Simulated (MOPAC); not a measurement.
# Si2NH5Cl (SMILES [SiH2]N[SiH2]Cl): PM6-D3H4

What is the vertical ionisation energy of Si2NH5Cl at PM6-D3H4? 

Program for the calculation: MOPAC 23.2.5.

13 further runs of the same task are left out: 13 set aside as unsound or not needed.

**1. The system as given**

Si2NH5Cl has 9 atoms, charge 0, and is taken as a doublet. As SMILES, `[SiH2]N[SiH2]Cl`. Geometry: optimised at PM6-D3H4. This is one conformer, not always the lowest.

Bond lengths: Si1–N2 1.765 Å, N2–Si3 1.733 Å, Si3–Cl4 2.046 Å, Si1–H5 1.480 Å, Si1–H6 1.481 Å, N2–H7 1.039 Å, Si3–H8 1.462 Å, Si3–H9 1.461 Å. Some angles: Si1–N2–Si3 127.3°, N2–Si3–Cl4 113.5°, Si1–N2–H7 115.3°, Si3–N2–H7 116.7°, N2–Si1–H5 112.7°, N2–Si1–H6 114.7°, N2–Si3–H8 109.3°, N2–Si3–H9 108.2°, Cl4–Si3–H8 107.4°, Cl4–Si3–H9 106.4°.

**2. The harmonic vibrations at PM6-D3H4**

input.mop reads:

```
PM6-D3H4 UHF FORCE DOUBLET THERMO(200,600,200) AUX(PRECISION=6) THREADS=1
frequencies of ClH5NSi2

Si     0.484310 1     1.608845 1     0.716968 1
N      0.440555 1     0.297327 1    -0.464045 1
Si    -0.328721 1    -1.246312 1    -0.292254 1
Cl     0.839786 1    -2.642066 1     0.642337 1
H      0.443965 1     2.946814 1     0.085082 1
H     -0.527769 1     1.505692 1     1.793439 1
H      1.055482 1     0.423770 1    -1.292097 1
H     -1.545910 1    -1.094001 1     0.502350 1
H     -0.605491 1    -1.768785 1    -1.628546 1
```

Run with:

```bash
$ mopac input.mop
```

input.out (excerpt; [...] marks lines left out):

```text
MOPAC v23.2.5
PM6-D3H4 CALCULATION RESULTS
[...]
           Empirical Formula: H5 N Si2 Cl  =     9 atoms
      MOLECULAR POINT GROUP   :   C1
[...]
 DIPOLE           X         Y         Z       TOTAL
 POINT-CHG.    -1.100    -1.069     1.811     2.374
 HYBRID         0.750    -0.436    -0.389     0.951
 SUM           -0.350    -1.505     1.422     2.100
          GRADIENT NORM =   0.29221
[...]
          ZERO POINT ENERGY      29.206 KCAL/MOL
[...]
 FREQUENCY            25.45         Si1 -- H 5         +27.5% (999.0%)     11.3%
[...]
 FREQUENCY            71.31         Si1 -- H 6         +32.8% (466.9%)      0.7%
[...]
 FREQUENCY          2096.04         Si1 -- H 5         +54.7% ( 74.2%)     98.5%
[...]
 FREQUENCY          2151.55         Si3 -- H 8         +72.7% ( 86.2%)     99.5%
[...]
 FREQUENCY          2154.98         Si3 -- H 9         +73.5% ( 85.5%)     98.8%
[...]
 FREQUENCY          2718.46         N 2 -- H 7         +99.0% (100.0%)    100.0%
[...]
   TEMP. (K)   PARTITION FUNCTION   H.O.F.    ENTHALPY  HEAT CAPACITY ENTROPY
                                   KCAL/MOL   CAL/MOLE    CAL/K/MOL  CAL/K/MOL
 298.00  VIB.     0.1510D+03                  2718.1383    17.4708    19.0920
         ROT.     0.2166D+06                   888.2803     2.9808    27.3950
         INT.     0.3271D+08                  3606.4186    20.4516    46.4870
         TRA.     0.1126D+28                  1480.4672     4.9680    40.0180
         TOT.                      -26.767    5086.8858    25.4196    86.5050
 200.00  VIB.     0.3257D+02                  1271.2215    11.8929    13.2785
         ROT.     0.1191D+06                   596.1613     2.9808    26.2063
[...]
           FORCE CONSTANT IN CARTESIAN COORDINATES (Millidynes/A)
    ATOM   CHEMICAL       X               Y               Z
   NUMBER   SYMBOL  FORCE CONSTANT  FORCE CONSTANT  FORCE CONSTANT
      1      Si        4.913736        3.761984        1.724024
      2       N        5.868931        5.934118        1.141517
      3      Si        5.132065        5.725425        3.820440
      4      Cl        0.234979        0.434763        1.958478
      5       H        0.561276        1.538670        0.784062
      6       H        0.618814        1.939453        0.309224
      7       H        1.225105        3.433734        0.231847
      8       H        0.718649        1.594368        0.989123
      9       H        2.140339        0.510953        0.668733
[...]
 * JOB ENDED NORMALLY *
[...]
```

Wall time 0.32 s (1 thread of Intel Xeon 6975P-C (Granite Rapids), shared host).

**3. The singlet cation: a single-point energy at PM6-D3H4**

calc.mop reads:

```
PM6-D3H4 1SCF CHARGE=1 DISP AUX(PRECISION=6) T=10M THREADS=1
PM6-D3H4 energy

Si     0.484310 1     1.608845 1     0.716968 1
N      0.440555 1     0.297327 1    -0.464045 1
Si    -0.328721 1    -1.246312 1    -0.292254 1
Cl     0.839786 1    -2.642066 1     0.642337 1
H      0.443965 1     2.946814 1     0.085082 1
H     -0.527769 1     1.505692 1     1.793439 1
H      1.055482 1     0.423770 1    -1.292097 1
H     -1.545910 1    -1.094001 1     0.502350 1
H     -0.605491 1    -1.768785 1    -1.628546 1
```

Run with:

```bash
$ mopac calc.mop
```

calc.out (excerpt; [...] marks lines left out):

```text
MOPAC v23.2.5
PM6-D3H4 CALCULATION RESULTS
[...]
           Empirical Formula: H5 N Si2 Cl  =     9 atoms
      MOLECULAR POINT GROUP   :   C1
[...]
     SCF FIELD WAS ACHIEVED
[...]
                              SUM =        129.50271 KCAL/MOL = FINAL HEAT OF FORMATION
          TOTAL ENERGY            =       -642.14767 EV
          ELECTRONIC ENERGY       =      -1834.41836 EV
          CORE-CORE REPULSION     =       1192.27068 EV
          COSMO AREA              =        145.46 SQUARE ANGSTROMS
          COSMO VOLUME            =        142.19 CUBIC ANGSTROMS
          IONIZATION POTENTIAL    =         14.061399 EV
          HOMO LUMO ENERGIES (EV) =        -14.061 -6.559
          NO. OF FILLED LEVELS    =         12
          MOLECULAR WEIGHT        =        110.6702         POINT GROUP:  C1
[...]
              NET ATOMIC CHARGES AND DIPOLE CONTRIBUTIONS
  ATOM NO.   TYPE          CHARGE      No. of ELECS.   s-Pop       p-Pop       d-Pop
    1         Si           1.023779        2.9762     1.15961     1.25883     0.55779
    2          N          -0.677613        5.6776     1.54135     4.13626
    3         Si           0.507627        3.4924     1.12310     1.51201     0.85726
    4         Cl          -0.187909        7.1879     1.99398     5.19169     0.00225
    5          H           0.027333        0.9727     0.97267
    6          H           0.024135        0.9759     0.97587
    7          H           0.295304        0.7047     0.70470
    8          H          -0.014291        1.0143     1.01429
    9          H           0.001635        0.9984     0.99836
 DIPOLE           X         Y         Z       TOTAL
 POINT-CHG.    -0.714    10.868     0.882    10.927
 HYBRID         2.703    -0.192     0.453     2.748
 SUM            1.989    10.676     1.336    10.941
[...]
 * JOB ENDED NORMALLY *
[...]
```

Run time: 0.04 s. Hardware: 1 thread of Intel Xeon 6975P-C (Granite Rapids), shared host.

**4. What came out**

At PM6-D3H4:

```
                                          quantity           value
                run 2, PM6-D3H4: heat of formation  -26.8 kcal/mol
       run 2, PM6-D3H4: lowest harmonic wavenumber         25 cm⁻¹
      run 2, PM6-D3H4: highest harmonic wavenumber       2718 cm⁻¹
                run 2, PM6-D3H4: zero-point energy    122.2 kJ/mol
                      singlet cation: total energy    -23.59849 Eh
                       singlet cation: HOMO energy       -14.06 eV
                       singlet cation: LUMO energy        -6.56 eV
                     singlet cation: HOMO–LUMO gap         7.50 eV
                 singlet cation: dispersion energy    -3.16 kJ/mol
                 singlet cation: heat of formation  129.5 kcal/mol
vertical ionisation energy (to the singlet cation)        6.776 eV
```

In words: The vertical ionisation energy comes to 6.78 eV (156 kcal/mol). Only the singlet of the ionised species was computed; a triplet could lie lower. All 21 modes (run 2, PM6-D3H4) are real, though the softest (25 cm⁻¹) is within numerical noise.
